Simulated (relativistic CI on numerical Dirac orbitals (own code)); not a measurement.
# Db LI (Db⁵⁰⁺): levels and lines

What are the lowest levels and the strongest lines of Db⁵⁰⁺? One CI run answers it; further runs change one setting each.

Method: Dirac-Coulomb-Breit CI, KLI orbitals optimised for each configuration, model QED (radiative potential, 1s self-energy scaled to tabulated hydrogen-like ionisation energies). Code: relativistic CI on numerical Dirac orbitals (own code) version 2.

## 1. The system

```
ion                       : Db⁵⁰⁺ (Db LI)
nuclear charge            : 105
electrons                 : 55
isotope                   : A = 268
first configuration typed : [Kr] 4d10 4f9
```

The outer shells:

first configuration typed
```
[Kr] core
4d [↑↓][↑↓][↑↓][↑↓][↑↓]
4f [↑↓][↑↓][↑ ][↑ ][↑ ][↑ ][↑ ]
```

## 2. The main run

Settings of the run:

```ini
atom Db  Z=105  charge=50  electrons=55
nucleus A=268  rms_radius_fm=5.9599
hamiltonian dirac-coulomb  breit=on  qed=on  c_scale=1
orbitals kli  potential=per-configuration
slater_scale 1
correlation none
mixing on
configurations
  [Kr] 4d10 4f9
  [Kr] 4d9 4f10
  [Kr] 4d8 4f11
  [Kr] 4d10 4f8 5s
  [Ar] 3d10 4s2 4p5 4d10 4f10
  [Kr] 4d10 4f7 5s2
  [Kr] 4d10 4f8 5p
  [Kr] 4d10 4f8 5d
  [Ar] 3d10 4s 4p6 4d10 4f10
  [Ar] 3d10 4p6 4d10 4f11
  [Ar] 3d10 4s 4p5 4d10 4f11
  [Ar] 3d10 4p6 4d10 4f9 5s2
end
```

From the run's result record (rounded, not every field):

```text
{
  "status": "converged",
  "levels [i, E_cm, J2, conf, term, w_term, jj, w_jj, g, tau_s, A_per_gI_MHz, B_per_Q_MHz]": [
    [0, 0, 15, "4s2 4p6 4d10 4f9", "4I*", 0.3911, "4f7/2^3", 0.9529, 1.181, "-", 1.032e+04, 1.775e+04],
    [1, 36895.691, 9, "4s2 4p6 4d10 4f9", "4F*", 0.3508, "4f7/2^3", 0.9587, 1.191, "-", 1.03e+04, -8378],
    [2, 52497.481, 11, "4s2 4p6 4d10 4f9", "4G*", 0.3988, "4f7/2^3", 0.9286, 1.195, 4.506, 1.025e+04, 4104],
    [3, 68449.069, 3, "4s2 4p6 4d10 4f9", "2P*", 0.2766, "4f7/2^3", 0.9676, 1.168, "-", 1.048e+04, -1.204e+04],
    [4, 117764.32, 5, "4s2 4p6 4d10 4f9", "2D*", 0.2882, "4f7/2^3", 0.9146, 1.134, 0.04234, 1.086e+04, 1.899e+04],
    [5, 138754.77, 7, "4s2 4p6 4d10 4f9", "2F*", 0.3066, "4f7/2^3", 0.8376, 1.17, 0.1558, 1.055e+04, 9727],
    [6, 199001.82, 13, "4s2 4p6 4d10 4f9", "6H*", 0.5371, "4f5/2^5 4f7/2^4", 0.9512, 1.183, 3.621e-06, 1.024e+04, 1.57e+04],
    [7, 210761.81, 15, "4s2 4p6 4d10 4f9", "6H*", 0.4049, "4f5/2^5 4f7/2^4", 0.9319, 1.116, 4.37e-06, 1.118e+04, 1.452e+04],
    [8, 225794.85, 11, "4s2 4p6 4d10 4f9", "6F*", 0.3953, "4f5/2^5 4f7/2^4", 0.938, 1.288, 8.442e-06, 6837, -8806],
    [9, 231019.4, 7, "4s2 4p6 4d10 4f9", "4F*", 0.3375, "4f5/2^5 4f7/2^4", 0.967, 1.119, 3.714e-06, 1.228e+04, -4582],
    [10, 235309.45, 9, "4s2 4p6 4d10 4f9", "6F*", 0.2613, "4f5/2^5 4f7/2^4", 0.9432, 1.152, 3.929e-06, 1.11e+04, 6438],
    [11, 245353.42, 17, "4s2 4p6 4d10 4f9", "4K*", 0.4657, "4f5/2^5 4f7/2^4", 0.996, 1.1, 1.865e-05, 1.183e+04, 9124],
    [12, 251732.52, 1, "4s2 4p6 4d10 4f9", "4D*", 0.5273, "4f5/2^5 4f7/2^4", 0.9728, 0.2638, 4.287e-06, 3.433e+04, "-"],
    [13, 253118.94, 21, "4s2 4p6 4d10 4f9", "4M*", 0.5398, "4f5/2^5 4f7/2^4", 0.98, 1.084, "-", 1.281e+04, -2.004e+04],
    [14, 255254.82, 19, "4s2 4p6 4d10 4f9", "4L*", 0.4879, "4f5/2^5 4f7/2^4", 0.9877, 1.091, 0.1031, 1.234e+04, -1356],
    [15, 258188.34, 5, "4s2 4p6 4d10 4f9", "4D*", 0.4269, "4f5/2^5 4f7/2^4", 0.9519, 1.296, 6.431e-06, 6161, -7206],
    [16, 277568.23, 13, "4s2 4p6 4d10 4f9", "4H*", 0.331, "4f5/2^5 4f7/2^4", 0.9687, 1.084, 1.326e-05, 1.255e+04, 1.072e+04],
    [17, 281722.5, 11, "4s2 4p6 4d10 4f9", "2I*", 0.2491, "4f5/2^5 4f7/2^4", 0.9166, 1.073, 5.813e-06, 1.259e+04, 881.9],
    [18, 284103.26, 9, "4s2 4p6 4d10 4f9", "2H*", 0.2599, "4f5/2^5 4f7/2^4", 0.9266, 1.059, 5.309e-06, 1.303e+04, -9324],
    [19, 289423.68, 5, "4s2 4p6 4d10 4f9", "4G*", 0.2622, "4f5/2^5 4f7/2^4", 0.9155, 1.064, 5.019e-06, 1.244e+04, 1.571e+04],
    [20, 295124.41, 3, "4s2 4p6 4d10 4f9", "4P*", 0.3145, "4f5/2^5 4f7/2^4", 0.9712, 1.36, 5.093e-06, 3871, 4520],
    [21, 298950.75, 15, "4s2 4p6 4d10 4f9", "2K*", 0.4201, "4f5/2^5 4f7/2^4", 0.9755, 1.055, 0.0003094, 1.341e+04, -9982],
    [22, 305423.01, 7, "4s2 4p6 4d10 4f9", "2F*", 0.2799, "4f5/2^5 4f7/2^4", 0.8854, 1.242, 2.033e-05, 8710, -6695],
    [23, 306272.12, 9, "4s2 4p6 4d10 4f9", "2H*", 0.3696, "4f5/2^5 4f7/2^4", 0.9717, 0.9877, 5.888e-05, 1.525e+04, -4564],
    [24, 313740.25, 3, "4s2 4p6 4d10 4f9", "2D*", 0.3724, "4f5/2^5 4f7/2^4", 0.952, 0.8633, 3.792e-05, 1.711e+04, 437.6],
    [25, 315495.26, 5, "4s2 4p6 4d10 4f9", "2F*", 0.3352, "4f5/2^5 4f7/2^4", 0.9643, 0.9574, 3.767e-05, 1.571e+04, 1815],
    [26, 320847.56, 7, "4s2 4p6 4d10 4f9", "4G*", 0.2847, "4f5/2^5 4f7/2^4", 0.9268, 1.104, 8.468e-06, 1.161e+04, -2610],
    [27, 326070.83, 11, "4s2 4p6 4d10 4f9", "2H*", 0.3402, "4f5/2^5 4f7/2^4", 0.9123, 1.079, 3.192e-05, 1.27e+04, 4820],
    [28, 334037.79, 13, "4s2 4p6 4d10 4f9", "2I*", 0.4216, "4f5/2^5 4f7/2^4", 0.9639, 1.052, 1.452e-05, 1.33e+04, -1.029e+04],
    [29, 362196.5, 17, "4s2 4p6 4d10 4f9", "2L*", 0.4395, "4f5/2^5 4f7/2^4", 0.8906, 1.059, 0.0002497, 1.335e+04, -1.568e+04],
    [30, 372167.97, 7, "4s2 4p6 4d10 4f9", "2G*", 0.278, "4f5/2^5 4f7/2^4", 0.8182, 1.023, 9.017e-06, 1.305e+04, 1.128e+04],
    [31, 374216.07, 11, "4s2 4p6 4d10 4f9", "2H*", 0.3085, "4f5/2^5 4f7/2^4", 0.8766, 1.065, 2.136e-05, 1.31e+04, -4205],
    [32, 377943.84, 13, "4s2 4p6 4d10 4f9", "2K*", 0.2739, "4f5/2^5 4f7/2^4", 0.9106, 1.04, 5.337e-05, 1.357e+04, -1260],
    [33, 383248.01, 9, "4s2 4p6 4d10 4f9", "4G*", 0.3945, "4f5/2^5 4f7/2^4", 0.9171, 1.123, 8.077e-06, 1.108e+04, 1.513e+04],
    [34, 395863.73, 15, "4s2 4p6 4d10 4f9", "2K*", 0.3875, "4f5/2^5 4f7/2^4", 0.9047, 1.068, 6.506e-05, 1.291e+04, -8596],
    [35, 398680.28, 9, "4s2 4p6 4d10 4f9", "2H*", 0.3995, "4f5/2^5 4f7/2^4", 0.8967, 0.9905, 6.713e-05, 1.448e+04, 942.6],
    [36, 402739.53, 7, "4s2 4p6 4d10 4f9", "4F*", 0.2902, "4f5/2^5 4f7/2^4", 0.878, 1.15, 2.025e-05, 1.053e+04, 1.499e+04],
    [37, 402972.23, 5, "4s2 4p6 4d10 4f9", "4D*", 0.3174, "4f5/2^5 4f7/2^4", 0.8369, 1.278, 9.084e-06, 8417, 8023],
    [38, 409008.41, 3, "4s2 4p6 4d10 4f9", "4P*", 0.2541, "4f5/2^5 4f7/2^4", 0.952, 1.291, 5.133e-06, 8266, 81],
    [39, 411093.37, 5, "4s2 4p6 4d10 4f9", "2F*", 0.3538, "4f5/2^5 4f7/2^4", 0.8148, 0.9703, 7.445e-06, 1.501e+04, 5881],
    [40, 420290.27, 11, "4s2 4p6 4d10 4f9", "6H*", 0.4832, "4f5/2^4 4f7/2^5", 0.8263, 1.161, 2.083e-06, 1.061e+04, 1.483e+04],
    [41, 429916.27, 11, "4s2 4p6 4d10 4f9", "2I*", 0.2675, "4f5/2^5 4f7/2^4", 0.7982, 1.059, 1.697e-05, 1.285e+04, 8162],
    [42, 434219.7, 9, "4s2 4p6 4d10 4f9", "6F*", 0.3653, "4f5/2^4 4f7/2^5", 0.9379, 1.238, 2.226e-06, 8110, -3382],
    [43, 437740.18, 3, "4s2 4p6 4d10 4f9", "6F*", 0.2068, "4f5/2^5 4f7/2^4", 0.6594, 1.182, 8.502e-06, 9973, -8706],
    [44, 442925.15, 15, "4s2 4p6 4d10 4f9", "4M*", 0.2488, "4f5/2^4 4f7/2^5", 0.9478, 1.067, 2.239e-06, 1.263e+04, 7119],
    "... 355 more rows left out ..."
  ],
  "lines, the strongest and those to the lowest levels [upper, lower, type, S_au, A_per_s, branching]": [
    [6, 0, "M1", 16.85, 2.559e+05, 0.9265],
    [6, 2, "M1", 3.35, 2.03e+04, 0.07349],
    [7, 0, "M1", 14.5, 2.288e+05, 0.9999],
    [8, 1, "M1", 5.288, 8.012e+04, 0.6764],
    [8, 2, "M1", 3.258, 3.811e+04, 0.3217],
    [9, 1, "M1", 10.62, 2.618e+05, 0.9723],
    [10, 1, "M1", 2.859, 6.025e+04, 0.2367],
    [10, 2, "M1", 11.2, 1.846e+05, 0.7256],
    [11, 0, "M1", 2.404, 5.321e+04, 0.9923],
    [16, 0, "M1", 1.49, 6.139e+04, 0.814],
    [16, 2, "M1", 0.4649, 1.021e+04, 0.1354],
    [17, 1, "M1", 0.3984, 1.314e+04, 0.0764],
    [17, 2, "M1", 5.846, 1.583e+05, 0.9201],
    [18, 1, "M1", 3.306, 1.347e+05, 0.7153],
    [18, 2, "M1", 1.412, 4.732e+04, 0.2512],
    [23, 2, "M1", 0.3088, 1.361e+04, 0.8015],
    [26, 1, "M1", 0.1924, 1.485e+04, 0.1258],
    [27, 1, "M1", 0.1101, 5983, 0.191],
    [27, 2, "M1", 0.2849, 1.311e+04, 0.4185],
    [28, 0, "M1", 0.2802, 2.012e+04, 0.2922],
    [28, 2, "M1", 1.029, 4.423e+04, 0.6423],
    [31, 1, "M1", 0.1249, 1.077e+04, 0.2302],
    [31, 2, "M1", 0.0709, 5306, 0.1134],
    [32, 2, "M1", 0.1521, 1.01e+04, 0.539],
    [33, 1, "M1", 0.0745, 8349, 0.06744],
    [33, 2, "M1", 0.4768, 4.653e+04, 0.3758],
    [303, 0, "E1", 0.7588, 6.2e+12, 0.9398],
    [374, 13, "E1", 0.8057, 3.68e+12, 0.9837]
  ],
  "n_levels_all": 9660,
  "total_energy [Ha]": -37997.132903,
  "configurations [conf, odd, states, E_av_cm, breit_Ha, qed_Ha, corr_Ha]": [
    ["4s2 4p6 4d10 4f9", 1, 2002, 616678, 60.58, 44.31, "-"],
    ["4s2 4p6 4d9 4f10", 0, 10010, 4.42761e+06, 60.5, 44.3, "-"],
    ["4s2 4p6 4d8 4f11", 1, 16380, 8.2703e+06, 60.42, 44.3, "-"],
    ["4s2 4p6 4d10 4f8 5s", 0, 6006, 4.30936e+06, 60.64, 44.39, "-"],
    ["4s2 4p5 4d10 4f10", 1, 6006, 9.05257e+06, 60.36, 44.26, "-"],
    ["4s2 4p6 4d10 4f7 5s2", 1, 3432, 8.14054e+06, 60.7, 44.47, "-"],
    ["4s2 4p6 4d10 4f8 5p", 1, 18018, 6.21489e+06, 60.64, 44.33, "-"],
    ["4s2 4p6 4d10 4f8 5d", 0, 30030, 8.15908e+06, 60.59, 44.31, "-"],
    ["4s 4p6 4d10 4f10", 0, 2002, 1.37181e+07, 60.37, 44.1, "-"],
    ["4p6 4d10 4f11", 1, 364, 2.68553e+07, 60.17, 43.9, "-"],
    ["4s 4p5 4d10 4f11", 0, 4368, 2.21086e+07, 60.15, 44.06, "-"],
    ["4p6 4d10 4f9 5s2", 1, 2002, 3.4413e+07, 60.28, 44.06, "-"]
  ],
  "radial 4s2 4p6 4d10 4f9 [Ha, bohr]": {"<r^-3>(4f)": 153.78, "<r^1>(4f)": 0.25746, "<r^2>(4f)": 0.075434, "<r^4>(4f)": 0.00906, "<r^6>(4f)": 0.0015923, "F2(4f,4f)": 1.8767, "F4(4f,4f)": 1.2291, "F6(4f,4f)": 0.90082, "zeta(4f)": 0.29534},
  "radial 4s2 4p6 4d9 4f10 [Ha, bohr]": {"<r^-3>(4d)": 688.98, "<r^1>(4d)": 0.27635, "<r^2>(4d)": 0.087554, "<r^4>(4d)": 0.011338, "zeta(4d)": 1.412, "<r^-3>(4f)": 153.42, "<r^1>(4f)": 0.25774, "<r^2>(4f)": 0.075604, "<r^4>(4f)": 0.009103, "<r^6>(4f)": 0.0016039, "F2(4f,4f)": 1.8742, "F4(4f,4f)": 1.2274, "F6(4f,4f)": 0.89953, "F2(4d,4f)": 1.6565, "F4(4d,4f)": 1.0744, "G1(4d,4f)": 1.6767, "G3(4d,4f)": 1.1607, "G5(4d,4f)": 0.85407, "zeta(4f)": 0.29364},
  "ionisation_energy [eV]": 2770.87
}
```

It took 21 s on 1 thread, shared host.

Lowest levels:

| level | energy (cm⁻¹) | LS purity (%) | jj purity (%) | radiative lifetime (s) |
| --- | --- | --- | --- | --- |
| 4f9 [4f7/2^3] J=15/2° | 0.0 | 39 | 95 | - |
| 4f9 [4f7/2^3] J=9/2° | 36896 | 35 | 96 | - |
| 4f9 [4f7/2^3] J=11/2° | 52497 | 40 | 93 | 4.5 |
| 4f9 [4f7/2^3] J=3/2° | 68449 | 28 | 97 | - |
| 4f9 [4f7/2^3] J=5/2° | 117764 | 29 | 91 | 0.042 |
| 4f9 [4f7/2^3] J=7/2° | 138755 | 31 | 84 | 0.16 |
| 4f9 [4f5/2^5 4f7/2^4] J=13/2° | 199002 | 54 | 95 | 3.6e-06 |
| 4f9 [4f5/2^5 4f7/2^4] J=15/2° | 210762 | 40 | 93 | 4.4e-06 |
| 4f9 [4f5/2^5 4f7/2^4] J=11/2° | 225795 | 40 | 94 | 8.4e-06 |
| 4f9 [4f5/2^5 4f7/2^4] J=7/2° | 231019 | 34 | 97 | 3.7e-06 |
| 4f9 [4f5/2^5 4f7/2^4] J=9/2° | 235309 | 26 | 94 | 3.9e-06 |
| 4f9 [4f5/2^5 4f7/2^4] J=17/2° | 245353 | 47 | 100 | 1.9e-05 |
| 4f9 [4f5/2^5 4f7/2^4] J=1/2° | 251733 | 53 | 97 | 4.3e-06 |
| 4f9 [4f5/2^5 4f7/2^4] J=21/2° | 253119 | 54 | 98 | - |

Where the configurations lie:

| configuration | levels among the lowest 60 | parity | lowest (cm⁻¹) | highest (cm⁻¹) |
| --- | --- | --- | --- | --- |
| 4f9 | 60 | odd | 0.0 | 488980 |

Strongest E1 lines among the lowest 400 of 9660 levels, by gA:

| upper | lower | wavelength (nm) | A (1/s) |
| --- | --- | --- | --- |
| 4d9 4f10 [4d5/2^5 4f7/2^4] J=13/2 (v) | 4f9 [4f7/2^3] J=15/2° | 2.607 | 6.2e+12 |
| 4d9 4f10 [4d5/2^5 4f5/2^5 4f7/2^5] J=21/2 (iv) | 4f9 [4f5/2^5 4f7/2^4] J=21/2° | 2.722 | 3.68e+12 |
| 4d9 4f10 4I15/2 + 6H (iii) | 4f9 [4f7/2^3] J=15/2° | 2.673 | 3.4e+12 |
| 4d9 4f10 [4d5/2^5 4f5/2^5 4f7/2^5] J=13/2 (ix) | 4f9 [4f5/2^5 4f7/2^4] J=13/2° | 2.724 | 2.36e+12 |
| 4d9 4f10 [4d5/2^5 4f5/2^5 4f7/2^5] J=15/2 (viii) | 4f9 [4f5/2^5 4f7/2^4] J=15/2° | 2.738 | 1.94e+12 |
| 4d9 4f10 [4d5/2^5 4f5/2^5 4f7/2^5] J=9/2 (x) | 4f9 [4f7/2^3] J=11/2° | 2.614 | 3.06e+12 |
| 4d9 4f10 [4d5/2^5 4f5/2^5 4f7/2^5] J=17/2 (vii) | 4f9 [4f5/2^5 4f7/2^4] J=17/2° | 2.766 | 1.52e+12 |
| 4d9 4f10 [4d5/2^5 4f5/2^5 4f7/2^5] J=19/2 (v) | 4f9 [4f5/2^5 4f7/2^4] J=19/2° | 2.765 | 1.36e+12 |
| 4d9 4f10 [4d5/2^5 4f5/2^5 4f7/2^5] J=11/2 (xii) | 4f9 [4f5/2^5 4f7/2^4] J=11/2° | 2.715 | 2.25e+12 |
| 4d9 4f10 [4d5/2^5 4f7/2^4] J=7/2 (v) | 4f9 [4f7/2^3] J=9/2° | 2.641 | 3.25e+12 |

(Part 1 of 2 ends here.)
